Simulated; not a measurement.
## C3H7AlO, SMILES C=[CH][Al]([CH3])[OH]: energies of removing a hydrogen, step by step

Computed with an electronic-structure code, Python API.

Notebook, run cell by cell (the value of a cell's last expression is shown):

**Cell 1**
```python
import dft as az


def energy_of(molecule, charge=0, unpaired=0):
    calc = molecule.calculation().basis(gaussian='def2-SVP').functional('r2scan0').accuracy('medium')
    if charge:
        calc = calc.charge(charge)
    if unpaired:
        calc = calc.spin('collinear', total=unpaired)
    report = calc.run(threads=1).report
    if report['published_state_doubts']:
        print('  doubts:', report['published_state_doubts'])
    return report['free_energy_ev']
```

**Cell 2**
```python
def without(molecule, index):
    rest = az.Crystal.molecule()
    for i, site in enumerate(molecule.cartesian_sites):
        if i != index:
            rest = rest.atom(site.symbol, site.position_ang)
    return rest
```

**Cell 3**
```python
mol = (
    az.Crystal.molecule()
    .atom('C', (-1.6349, 0.5374, 1.2685))
    .atom('C', (-0.6129, 1.2105, 0.7821))
    .atom('Al', (0.7208, 0.2706, -0.3012))
    .atom('C', (0.6126, -1.6589, -0.6878))
    .atom('O', (2.2162, 1.1718, -0.9397))
    .atom('H', (-1.8409, -0.4592, 1.0655))
    .atom('H', (-2.3905, 1.1282, 1.8464))
    .atom('H', (-0.4312, 2.2877, 0.9768))
    .atom('H', (0.5081, -2.2217, 0.3096))
    .atom('H', (1.3979, -2.0182, -1.2718))
    .atom('H', (-0.4159, -1.8277, -1.2232))
    .atom('H', (1.9477, 1.5244, -1.7912))
)
```

**Cell 4**
```python
whole = energy_of(mol, 0)
hydrogen = energy_of(az.Crystal.molecule().atom('H', (0, 0, 0)), 0, 1)
print(f'E(molecule) = {whole:.5f} eV, E(H) = {hydrogen:.5f} eV')
for index in [6, 7, 10]:
    radical = energy_of(without(mol, index), 0, 1)
    print(f'H{index}: homolysis {96.485332 * (radical + hydrogen - whole):.1f} kJ/mol')
    anion = energy_of(without(mol, index), -1)
    print(f'H{index}: loss of a proton {96.485332 * (anion - whole):.1f} kJ/mol')
```
Output:
```text
E(molecule) = -11858.83260 eV, E(H) = -13.58464 eV
H6: homolysis 446.1 kJ/mol
H6: loss of a proton 1747.2 kJ/mol
H7: homolysis 445.7 kJ/mol
H7: loss of a proton 1749.8 kJ/mol
H10: homolysis 444.6 kJ/mol
H10: loss of a proton 1695.4 kJ/mol
```

These settings explore the input space; basis and method may be short of convergence. The geometry is a force-field or estimated start, not a minimum of this method, and the basis set is short of its limit. All parts are taken at fixed geometry, without zero-point energy. Anions want diffuse functions, which this basis lacks. Hardware and time: 74 s on 1 thread of Arm Neoverse V1 (shared host), peak memory 0.39 GiB.

(Lines on the test bed's own set-up are left out of the output.)
